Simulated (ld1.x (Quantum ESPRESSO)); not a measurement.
# A TM potential for ytterbium, from input to tests

Task: generate the file, and judge it by its errors in other configurations, its logarithmic derivatives, its ghosts and its cutoff.

Program: ld1.x (Quantum ESPRESSO) 7.5. Reference atom: PBE, scalar-relativistic, spherical and spin-unpolarised. All values are calculated.

**1. Starting point**

Typed settings, in words:

| Property | Result |
| --- | --- |
| element | ytterbium (Yb, Z = 70) |
| type | norm-conserving Troullier–Martins (Kleinman–Bylander form) |
| frozen core | [Kr] 4d10 4f14 |
| valence charge | 10 |
| reference configuration | 5s2 5p6 5d0 6s0 6p0 (charge +2) |
| partial waves | 5s (bound): rc 1.40 bohr; 5p (bound): rc 1.70 bohr; 5d (bound, empty): rc 3.20 bohr |
| local potential | the d channel |
| core correction | Bessel-smoothed model core, default radius (core density twice the valence density) |

**2. Generating the potential**

File Yb.in:

```
 &input
   title='Yb', zed=70., rel=1, dft='PBE', iswitch=3,
   config='[Xe] 4f14 5d0 6s0 6p0',
   nld=3, rlderiv=3.50, eminld=-7.0, emaxld=5.0, deld=0.02
 /
 &inputp
   pseudotype=2, tm=.true., lloc=2,
   nlcc=.true., new_core_ps=.true.,
   file_pseudopw='Yb.UPF', file_wfcaegen='ae.wfc', file_wfcncgen='nc.wfc', file_beta='beta', file_chi='chi'
 /
3
5S  1  0   2.00   0.00  1.40  1.40  0.0
5P  2  1   6.00   0.00  1.70  1.70  0.0
5D  3  2   0.00   0.00  3.20  3.20  0.0
 &test
   configts(1)='5s2 5p6 5d0 6s0 6p0'
 /
```

On the command line:

```
$ ld1.x < Yb.in > Yb.out
```

Output in Yb.out (without the banner and most projector matrices):

```text
     Program LD1 v.7.5
     --------------------------- All-electron run ----------------------------

     Yb
     scalar relativistic calculation

     atomic number is 70.00
     dft =PBE   lsd =0 sic =0 latt =0  beta=0.20 tr2=1.0E-14
     Exchange-correlation= PBE
                           (   1   4   3   4   0   0   0)
     mesh =1269 r(mesh) =  99.63413 a.u. xmin = -7.00 dx = 0.01250
     1 Ry =  13.60569312 eV, c = 137.03599908

     n l     nl                  e(Ry)          e(Ha)          e(eV)
     1 0     1S 1( 2.00)     -4502.5656     -2251.2828    -61260.5253
     2 0     2S 1( 2.00)      -763.7302      -381.8651    -10391.0783
     2 1     2P 1( 6.00)      -673.1642      -336.5821     -9158.8653
     3 0     3S 1( 2.00)      -172.9687       -86.4843     -2353.3584
     3 1     3P 1( 6.00)      -145.6731       -72.8365     -1981.9833
     4 0     4S 1( 2.00)       -34.8882       -17.4441      -474.6777
     4 1     4P 1( 6.00)       -25.9320       -12.9660      -352.8232
     3 2     3D 1(10.00)      -112.4673       -56.2336     -1530.1955
     5 0     5S 1( 2.00)        -5.1246        -2.5623       -69.7231
     5 1     5P 1( 6.00)        -3.0981        -1.5491       -42.1518
     4 2     4D 1(10.00)       -14.1502        -7.0751      -192.5235
     4 3     4F 1(14.00)        -1.2961        -0.6480       -17.6339
     5 2     5D 1( 0.00)        -0.9834        -0.4917       -13.3801
     6 0     6S 1( 0.00)        -1.1213        -0.5606       -15.2555
     6 1     6P 1( 0.00)        -0.7682        -0.3841       -10.4523

     final scf error:  2.8E-15 reached in  35 iterations

     Etot =  -28118.238054 Ry,  -14059.119027 Ha, -382568.118120 eV

     Ekin =   30646.788537 Ry,   15323.394269 Ha,  416970.800042 eV
     Encl =  -69148.372326 Ry,  -34574.186163 Ha, -940811.533821 eV
     Eh   =   10968.309603 Ry,    5484.154802 Ha,  149231.454542 eV
     Exc  =    -584.963869 Ry,    -292.481934 Ha,   -7958.838884 eV

     normalization and overlap integrals

     s(1S/1S) =  1.000000  <r> =   0.0197  <r2> =    0.0005  r(max) =   0.0123
     s(2S/2S) =  1.000000  <r> =   0.0833  <r2> =    0.0082  r(max) =   0.0708
     s(2P/2P) =  1.000000  <r> =   0.0741  <r2> =    0.0067  r(max) =   0.0572
     s(3S/3S) =  1.000000  <r> =   0.2167  <r2> =    0.0537  r(max) =   0.1997
     s(3P/3P) =  1.000000  <r> =   0.2162  <r2> =    0.0542  r(max) =   0.1972
     s(4S/4S) =  1.000000  <r> =   0.4879  <r2> =    0.2688  r(max) =   0.4557
     s(4P/4P) =  1.000000  <r> =   0.5183  <r2> =    0.3058  r(max) =   0.4790
     s(3D/3D) =  1.000000  <r> =   0.1961  <r2> =    0.0451  r(max) =   0.1595
     s(5S/5S) =  1.000000  <r> =   1.2073  <r2> =    1.6428  r(max) =   1.0661
     s(5P/5P) =  1.000000  <r> =   1.4402  <r2> =    2.3631  r(max) =   1.2386
     s(4D/4D) =  1.000000  <r> =   0.5602  <r2> =    0.3646  r(max) =   0.4912
     s(4F/4F) =  1.000000  <r> =   0.7802  <r2> =    0.8353  r(max) =   0.4851
     s(5D/5D) =  1.000000  <r> =   2.4237  <r2> =    6.9460  r(max) =   1.8478
     s(6S/6S) =  1.000000  <r> =   3.2266  <r2> =   11.6436  r(max) =   2.8980
     s(6P/6P) =  1.000000  <r> =   4.0229  <r2> =   18.1451  r(max) =   3.5841

     ------------------------ End of All-electron run ------------------------

     --------------------- Generating NC pseudopotential ---------------------

      Generating local pot.: lloc=2, matching radius rcloc =   3.2000

      Computing core charge for nlcc:

       r > 0.96 : true rho core
      Core charge pseudized with two Bessel functions
      Integrated core pseudo-charge :  25.94

      Wfc   5S  rcut= 1.386  Using Troullier-Martins method

      Wfc   5P  rcut= 1.693  Using Troullier-Martins method

     ------------------- End of pseudopotential generation -------------------

     [... the all-electron block is printed once more ...]


     Computing logarithmic derivative in   3.51758

       Warning: n=2, l=0 expected 1 nodes, found 2
       Setting wfc to zero for this iteration
       (This warning will only be printed once per wavefunction)

     Computing logarithmic derivative in   3.51758
     Computing the partial wave expansion
     R is outside the sphere for l=    0 j= 0.00
     R is outside the sphere for l=    1 j= 0.00
       no projector for channel:   2

     ---------------------- Testing the pseudopotential ----------------------

     Yb
     scalar relativistic calculation

     atomic number is 70.00   valence charge is 10.00
     dft =PBE   lsd =0 sic =0 latt =0  beta=0.20 tr2=1.0E-14
     mesh =1269 r(mesh) =  99.63413 xmin = -7.00 dx = 0.01250

     n l     nl             e AE (Ry)        e PS (Ry)    De AE-PS (Ry)
     1 0     5S   1( 2.00)       -5.12455       -5.12458        0.00003
     2 1     5P   1( 6.00)       -3.09810       -3.09812        0.00001
     3 2     5D   1( 0.00)       -0.98342       -0.98342        0.00000
     2 0     6S   1( 0.00)       -1.12126       -1.12126        0.00000
     3 1     6P   1( 0.00)       -0.76823       -0.76850        0.00027

     eps = 1.1E-15  iter =  6

     Etot =  -28118.238054 Ry,  -14059.119027 Ha, -382568.118120 eV
     Etotps =  -147.047155 Ry,     -73.523578 Ha,   -2000.678468 eV

     Ekin =      20.215246 Ry,      10.107623 Ha,     275.042428 eV
     Encl =    -114.281858 Ry,     -57.140929 Ha,   -1554.883894 eV
     Ehrt =      41.653585 Ry,      20.826793 Ha,     566.725900 eV
     Ecxc =     -91.052729 Ry,     -45.526365 Ha,   -1238.835494 eV
     (Ecc =     -77.903301 Ry,     -38.951651 Ha,   -1059.928409 eV)
     Epseu=      -3.581398 Ry,      -1.790699 Ha,     -48.727407 eV

     ---------------------- End of pseudopotential test ----------------------
```

Wall time 4.5 s (1 thread, shared host). This counts the later configuration tests of the new file too.

All-electron and pseudo partial waves u(r) = r·R(r), from the program's wave files:

| r (bohr) | 5p AE | 5p PS | 5s AE | 5s PS |
| --- | --- | --- | --- | --- |
| 0.160 | 0.3176 | 0.0301 | 0.3851 | 0.0891 |
| 0.320 | -0.3286 | 0.1182 | -0.4320 | 0.2002 |
| 0.480 | -0.4017 | 0.2576 | -0.3962 | 0.3567 |
| 0.640 | 0.0548 | 0.4352 | 0.2613 | 0.5725 |
| 0.800 | 0.5113 | 0.6276 | 0.7879 | 0.8200 |
| 0.960 | 0.8024 | 0.7995 | 1.0330 | 1.0107 |
| 1.120 | 0.9343 | 0.9121 | 1.0668 | 1.0605 |
| 1.280 | 0.9532 | 0.9434 | 0.9814 | 0.9812 |
| 1.440 | 0.9037 | 0.9023 | 0.8445 | 0.8445 |
| 1.600 | 0.8183 | 0.8182 | 0.6963 | 0.6963 |
| 1.760 | 0.7183 | 0.7183 | 0.5575 | 0.5575 |
| 1.920 | 0.6169 | 0.6169 | 0.4372 | 0.4372 |
| 2.080 | 0.5214 | 0.5214 | 0.3376 | 0.3376 |
| 2.240 | 0.4352 | 0.4352 | 0.2576 | 0.2576 |
| 2.400 | 0.3599 | 0.3599 | 0.1947 | 0.1947 |
| 2.560 | 0.2955 | 0.2955 | 0.1462 | 0.1462 |
| 2.720 | 0.2411 | 0.2411 | 0.1091 | 0.1091 |
| 2.880 | 0.1957 | 0.1957 | 0.0810 | 0.0810 |
| 3.040 | 0.1581 | 0.1581 | 0.0599 | 0.0599 |
| 3.200 | 0.1272 | 0.1272 | 0.0441 | 0.0441 |
| 3.360 | 0.1019 | 0.1019 | 0.0324 | 0.0324 |
| 3.520 | 0.0815 | 0.0815 | 0.0237 | 0.0237 |
| 3.680 | 0.0648 | 0.0648 | 0.0173 | 0.0173 |
| 3.840 | 0.0515 | 0.0515 | 0.0126 | 0.0126 |
| 4.000 | 0.0408 | 0.0408 | 0.0091 | 0.0091 |
| 4.160 | 0.0322 | 0.0322 | 0.0066 | 0.0066 |

**3. Transferability test**

File Yb.test.in:

```
 &input
   title='Yb', zed=70., rel=1, dft='PBE', iswitch=2,
   config='[Xe] 4f14 5d0 6s0 6p0'
 /
 &test
   file_pseudo='Yb.UPF', nconf=8,
   configts(1)='5s2 5p6 5d0 6s0 6p0',
   configts(2)='5s2 5p6 5d0 6s2 6p0',
   configts(3)='5s2 5p6 5d0 6s1 6p0',
   configts(4)='5s2 5p6 5d0 6s1.5 6p0',
   configts(5)='5s2 5p6 5d0.5 6s1.5 6p0',
   configts(6)='5s1 5p6 5d0 6s2 6p0',
   configts(7)='5s2 5p6 5d0 6s0 6p2',
   configts(8)='5s2 5p6 5d0 6s1 6p1'
 /
```

On the command line:

```
$ ld1.x < Yb.test.in > Yb.test.out
```

Yb.test.out, the pseudopotential blocks, each with the warnings that came before it:

```text
     Warning: n=2, l=0 expected 1 nodes, found 2
     ---------------------- Testing the pseudopotential ----------------------

     Yb
     scalar relativistic calculation

     atomic number is 70.00   valence charge is 10.00
     dft =PBE   lsd =0 sic =0 latt =0  beta=0.20 tr2=1.0E-14
     mesh =1269 r(mesh) =  99.63413 xmin = -7.00 dx = 0.01250

     n l     nl             e AE (Ry)        e PS (Ry)    De AE-PS (Ry)
     1 0     5S   1( 2.00)       -5.12455       -5.12458        0.00003
     2 1     5P   1( 6.00)       -3.09810       -3.09812        0.00001
     3 2     5D   1( 0.00)       -0.98342       -0.98342        0.00000
     2 0     6S   1( 0.00)       -1.12126       -1.12126        0.00000
     3 1     6P   1( 0.00)       -0.76823       -0.76850        0.00027

     eps = 5.8E-15  iter =  4

     Etot =  -28118.238053 Ry,  -14059.119027 Ha, -382568.118113 eV
     Etotps =  -147.047157 Ry,     -73.523578 Ha,   -2000.678489 eV

     Ekin =      20.215244 Ry,      10.107622 Ha,     275.042410 eV
     Encl =    -114.281859 Ry,     -57.140929 Ha,   -1554.883898 eV
     Ehrt =      41.653586 Ry,      20.826793 Ha,     566.725903 eV
     Ecxc =     -91.052729 Ry,     -45.526365 Ha,   -1238.835495 eV
     (Ecc =     -77.903301 Ry,     -38.951651 Ha,   -1059.928409 eV)
     Epseu=      -3.581399 Ry,      -1.790699 Ha,     -48.727409 eV

     ---------------------- End of pseudopotential test ----------------------

     BEWARE! Errors in PS-KS equations
     Warning: n=1, l=0 expected 0 nodes, found 1
     Warning: n=2, l=1 expected 0 nodes, found 1
     Warning: n=3, l=1 expected 1 nodes, found 3
     ---------------------- Testing the pseudopotential ----------------------

     Yb
     [...]
     n l     nl             e AE (Ry)        e PS (Ry)    De AE-PS (Ry)
     1 0     5S   1( 2.00)       -4.03678       -4.09086        0.05409  !
     2 1     5P   1( 6.00)       -2.01541       -0.17788       -1.83754  !
     3 2     5D   1( 0.00)       -0.04894       -0.01468       -0.03426  !
     2 0     6S   1( 2.00)       -0.28800       -0.08640       -0.20160  !
     3 1     6P   1( 0.00)       -0.08127       -0.08127        0.00000

     eps = 3.9E-16  iter = 30

     Etot =  -28119.618122 Ry,  -14059.809061 Ha, -382586.894904 eV
     Etotps =   -87.325072 Ry,     -43.662536 Ha,   -1188.118125 eV
     dEtot_ae =      -1.380069 Ry
     dEtot_ps =      59.722085 Ry,   Delta E=     -61.102154 Ry

     [...]
     ---------------------- End of pseudopotential test ----------------------

     BEWARE! Errors in PS-KS equations
     Warning: n=3, l=2 expected 0 nodes, found 1
     ---------------------- Testing the pseudopotential ----------------------

     Yb
     [...]
     n l     nl             e AE (Ry)        e PS (Ry)    De AE-PS (Ry)
     1 0     5S   1( 2.00)       -4.53711       -4.68338        0.14627  !
     2 1     5P   1( 6.00)       -2.51482       -0.59120       -1.92362  !
     3 2     5D   1( 0.00)       -0.47471       -0.47471        0.00000
     2 0     6S   1( 1.00)       -0.68165       -0.20450       -0.47716  !
     3 1     6P   1( 0.00)       -0.40642       -0.40642        0.00000

     eps = 9.4E-15  iter = 26

     Etot =  -28119.138079 Ry,  -14059.569039 Ha, -382580.363581 eV
     Etotps =   -91.021756 Ry,     -45.510878 Ha,   -1238.414074 eV
     dEtot_ae =      -0.900025 Ry
     dEtot_ps =      56.025401 Ry,   Delta E=     -56.925426 Ry

     [...]
     ---------------------- End of pseudopotential test ----------------------

     BEWARE! Errors in PS-KS equations
     ---------------------- Testing the pseudopotential ----------------------

     Yb
     [...]
     n l     nl             e AE (Ry)        e PS (Ry)    De AE-PS (Ry)
     1 0     5S   1( 2.00)       -4.27474       -7.82273        3.54799  !
     2 1     5P   1( 6.00)       -2.25320       -0.20231       -2.05089  !
     3 2     5D   1( 0.00)       -0.24924       -0.24924        0.00000
     2 0     6S   1( 1.50)       -0.47802       -0.04302       -0.43500  !
     3 1     6P   1( 0.00)       -0.23627       -0.23627        0.00000

     eps = 2.2E-15  iter = 34

     Etot =  -28119.427341 Ry,  -14059.713670 Ha, -382584.299194 eV
     Etotps =   -94.827171 Ry,     -47.413586 Ha,   -1290.189395 eV
     dEtot_ae =      -1.189287 Ry
     dEtot_ps =      52.219985 Ry,   Delta E=     -53.409273 Ry

     [...]
     ---------------------- End of pseudopotential test ----------------------

     BEWARE! Errors in PS-KS equations
     ---------------------- Testing the pseudopotential ----------------------

     Yb
     [...]
     n l     nl             e AE (Ry)        e PS (Ry)    De AE-PS (Ry)
     1 0     5S   1( 2.00)       -4.02288       -7.21619        3.19331  !
     2 1     5P   1( 6.00)       -2.00351       -0.64022       -1.36329  !
     3 2     5D   1( 0.50)       -0.04912       -0.00000       -0.04912  !
     2 0     6S   1( 1.50)       -0.28889       -0.28889        0.00000
     3 1     6P   1( 0.00)       -0.08650       -0.08650        0.00000

     eps = 7.3E-15  iter = 43

     Etot =  -28119.498494 Ry,  -14059.749247 Ha, -382585.267282 eV
     Etotps =   -96.653783 Ry,     -48.326892 Ha,   -1315.041711 eV
     dEtot_ae =      -1.260441 Ry
     dEtot_ps =      50.393374 Ry,   Delta E=     -51.653814 Ry

     [...]
     ---------------------- End of pseudopotential test ----------------------

     BEWARE! Errors in PS-KS equations
     ---------------------- Testing the pseudopotential ----------------------

     Yb
     [...]
     n l     nl             e AE (Ry)        e PS (Ry)    De AE-PS (Ry)
     1 0     5S   1( 1.00)       -4.97892       -4.69680       -0.28212  !
     2 1     5P   1( 6.00)       -2.90610       -1.12967       -1.77643  !
     3 2     5D   1( 0.00)       -0.68920       -0.68920        0.00000
     2 0     6S   1( 2.00)       -0.80447       -0.63736       -0.16711  !
     3 1     6P   1( 0.00)       -0.48004       -0.48004        0.00000

     eps = 1.0E-15  iter =143

     Etot =  -28115.127341 Ry,  -14057.563670 Ha, -382525.794710 eV
     Etotps =   -90.652834 Ry,     -45.326417 Ha,   -1233.394644 eV
     dEtot_ae =       3.110713 Ry
     dEtot_ps =      56.394322 Ry,   Delta E=     -53.283610 Ry

     [...]
     ---------------------- End of pseudopotential test ----------------------

     ---------------------- Testing the pseudopotential ----------------------

     Yb
     [...]
     n l     nl             e AE (Ry)        e PS (Ry)    De AE-PS (Ry)
     1 0     5S   1( 2.00)       -4.26704       -4.24933       -0.01770  !
     2 1     5P   1( 6.00)       -2.24320       -2.22921       -0.01399  !
     3 2     5D   1( 0.00)       -0.19968       -0.19550       -0.00419
     2 0     6S   1( 0.00)       -0.40886       -0.40886        0.00000
     3 1     6P   1( 2.00)       -0.17232       -0.17125       -0.00107

     eps = 6.6E-15  iter = 17

     Etot =  -28119.174089 Ry,  -14059.587045 Ha, -382580.853531 eV
     Etotps =  -147.980356 Ry,     -73.990178 Ha,   -2013.375311 eV
     dEtot_ae =      -0.936036 Ry
     dEtot_ps =      -0.933199 Ry,   Delta E=      -0.002837 Ry

     [...]
     ---------------------- End of pseudopotential test ----------------------

     BEWARE! Errors in PS-KS equations
     ---------------------- Testing the pseudopotential ----------------------

     Yb
     [...]
     n l     nl             e AE (Ry)        e PS (Ry)    De AE-PS (Ry)
     1 0     5S   1( 2.00)       -4.15744       -2.65643       -1.50102  !
     2 1     5P   1( 6.00)       -2.13514       -0.06273       -2.07241  !
     3 2     5D   1( 0.00)       -0.12793       -0.03838       -0.08955  !
     2 0     6S   1( 1.00)       -0.35422       -0.00469       -0.34953  !
     3 1     6P   1( 1.00)       -0.13168       -0.00000       -0.13168  !

     eps = 6.5E-15  iter = 79

     Etot =  -28119.403492 Ry,  -14059.701746 Ha, -382583.974716 eV
     Etotps =   -83.597217 Ry,     -41.798609 Ha,   -1137.398082 eV
     dEtot_ae =      -1.165439 Ry
     dEtot_ps =      63.449940 Ry,   Delta E=     -64.615378 Ry

     [...]
     ---------------------- End of pseudopotential test ----------------------
```

6 tests gave no usable energy difference (5s2 5p6 5d0 6s2 6p0; 5s2 5p6 5d0 6s1 6p0; 5s2 5p6 5d0 6s1.5 6p0; 5s2 5p6 5d0.5 6s1.5 6p0; others).

Excitation and ionisation energies from 5s2 5p6 5d0 6s0 6p0, with the error of the potential.

```tsv
valence configuration	charge	ΔE all-electron (eV)	error AE − PS (meV)
5s2 5p6 5d0 6s0 6p2	0	-12.735	-39
```

**4. Logarithmic derivatives**

Taken from the files of the generation run. The phase is arctan(r·u′/u) with u = r·R, unwrapped, with energies in Ry. A pole is an energy at which the radial function vanishes at the test radius. The pseudo phase is shifted by a multiple of π to meet the all-electron one at the reference energy. Levels narrower than the energy grid can be missing from the poles. n/a: a narrow level or a reset projector energy made the automatic matching unsafe. The last column is the largest difference on the grid between −1 and +1 Ry.

| channel | radius (bohr) | reference (Ry) | poles AE | poles PS | window around the reference with phases within 0.05 rad (Ry) | largest difference near zero (rad) |
| --- | --- | --- | --- | --- | --- | --- |
| s | 3.52 | -5.12 | -0.18, 4.76 | 0.18 | n/a | n/a |
| p | 3.52 | -3.10 | -3.08, 0.80 | -3.08, 0.70 | below 1.8 | 0.020 |
| d | 3.52 | -0.98 | -0.70, 2.64 | -0.70, 2.82 | below 0.3 | 0.315 |

Phases (rad) along the scan:

| E (Ry) | s AE | s PS | p AE | p PS |
| --- | --- | --- | --- | --- |
| -7.00 | 1.450 | 1.450 | 1.452 | 1.452 |
| -6.48 | 1.444 | 1.444 | 1.446 | 1.446 |
| -5.96 | 1.436 | 1.436 | 1.439 | 1.439 |
| -5.44 | 1.426 | 1.426 | 1.431 | 1.431 |
| -4.92 | -1.720 | -1.720 | 1.421 | 1.421 |
| -4.40 | -1.736 | -1.736 | 1.408 | 1.408 |
| -3.88 | -1.754 | -1.755 | 1.389 | 1.390 |
| -3.36 | -1.779 | -1.784 | 1.348 | 1.349 |
| -2.84 | -1.818 | -4.939 | -1.759 | -1.758 |
| -2.32 | -1.889 | -5.008 | -1.819 | -1.818 |
| -1.80 | -2.079 | -5.148 | -1.899 | -1.897 |
| -1.28 | -3.270 | -5.747 | -2.091 | -2.086 |
| -0.76 | -4.494 | -7.408 | -3.011 | -3.015 |
| -0.24 | -4.699 | -7.754 | -4.339 | -4.357 |
| 0.28 | -4.798 | -7.872 | -4.607 | -4.621 |
| 0.80 | -4.891 | -7.951 | -4.712 | -4.729 |
| 1.32 | -5.052 | -8.038 | -4.784 | -4.810 |
| 1.84 | -5.677 | -8.199 | -4.860 | -4.912 |
| 2.36 | -7.275 | -8.830 | -4.987 | -5.158 |
| 2.88 | -7.627 | -10.401 | -5.414 | -6.633 |
| 3.40 | -7.738 | -10.754 | -7.129 | -7.544 |
| 3.92 | -7.796 | -10.866 | -7.600 | -7.711 |
| 4.44 | -7.834 | -10.923 | -7.724 | -7.782 |
| 4.96 | -7.865 | -10.960 | -7.784 | -7.826 |

**5. Cutoff and ghost test in a Bessel basis**

A separate test, outside the generator: the pseudo-atom's Hamiltonian at the reference potential is diagonalised in spherical Bessel functions j_l(qr) that vanish at 20 bohr, with q² up to the cutoff.

All-electron valence levels (Ry): 5s -5.1246, 6s -1.1213, 5p -3.0981, 6p -0.7682, 5d -0.9834. The lowest levels of each channel (Ry) by cutoff; the last column sums, over occupied levels, occupation times the distance from the level at 400 Ry. A positive value at high cutoff is not a bound level.

| cutoff (Ry) | s #1 | s #2 | s #3 | p #1 | p #2 | d #1 | f #1 | Σ f·Δε (mRy) |
| --- | --- | --- | --- | --- | --- | --- | --- | --- |
| 8 | -4.9922 | -1.2968 | -0.5119 | -2.8927 | -0.7217 | -0.9043 | -0.2838 | 1497.5 |
| 15 | -5.0026 | -1.6310 | -0.6524 | -3.0741 | -0.7651 | -0.9791 | -0.2849 | 387.8 |
| 25 | -5.0664 | -2.5105 | -0.9325 | -3.0824 | -0.7666 | -0.9834 | -0.2850 | 210.9 |
| 40 | -5.0992 | -2.8353 | -0.9857 | -3.0968 | -0.7684 | -0.9834 | -0.2850 | 58.8 |
| 60 | -5.1134 | -2.9618 | -1.0000 | -3.0975 | -0.7684 | -0.9834 | -0.2850 | 25.9 |
| 70 | -5.1204 | -3.0183 | -1.0059 | -3.0979 | -0.7685 | -0.9834 | -0.2850 | 9.7 |
| 90 | -5.1232 | -3.0405 | -1.0082 | -3.0981 | -0.7685 | -0.9834 | -0.2850 | 2.8 |
| 120 | -5.1239 | -3.0455 | -1.0087 | -3.0981 | -0.7685 | -0.9834 | -0.2850 | 1.4 |
| 140 | -5.1245 | -3.0495 | -1.0091 | -3.0981 | -0.7685 | -0.9834 | -0.2850 | 0.3 |
| 180 | -5.1245 | -3.0501 | -1.0091 | -3.0981 | -0.7685 | -0.9834 | -0.2850 | 0.1 |
| 400 | -5.1246 | -3.0505 | -1.0091 | -3.0981 | -0.7685 | -0.9834 | -0.2850 | 0.0 |

The sum stays within 10 mRy from 70 Ry and within 1 mRy from 140 Ry. The sum leaves out empty levels, which can need more. Ghost test: ghost state, bound below the all-electron valence or empty levels of the same l: s at -41.5 eV.

**6. Summary of results**

```
                                                quantity                                                value
               cutoffs for 10 and 1 mRy, occupied levels                                     70 Ry and 140 Ry
                                            bound ghosts                                       s at -41.50 eV
                            largest test error (AE − PS)  -39 meV, for 5s2 5p6 5d0 6s0 6p2 (6 tests unsolved)
largest phase difference near zero energy, channels read                                            0.315 rad
```

**Reading.** It has a bound ghost (s), a state that the atom doesn't have, and that rules the file out. By total energies transferability is fair where solved: the largest error is 39 meV on 12.7 eV, for 5s2 5p6 5d0 6s0 6p2. Of the tests 6 gave no usable energy difference, which is a warning in itself. It counts as of middling hardness, with 70 Ry needed at the looser tolerance. The slowest occupied level is 5s: taken alone it needs 120 Ry to come within 1 mRy, against 45 Ry for 5p. Of the channels read, d scatters worst near zero energy, by up to 0.31 rad. These are tests on the free atom; a crystal test is still owed.
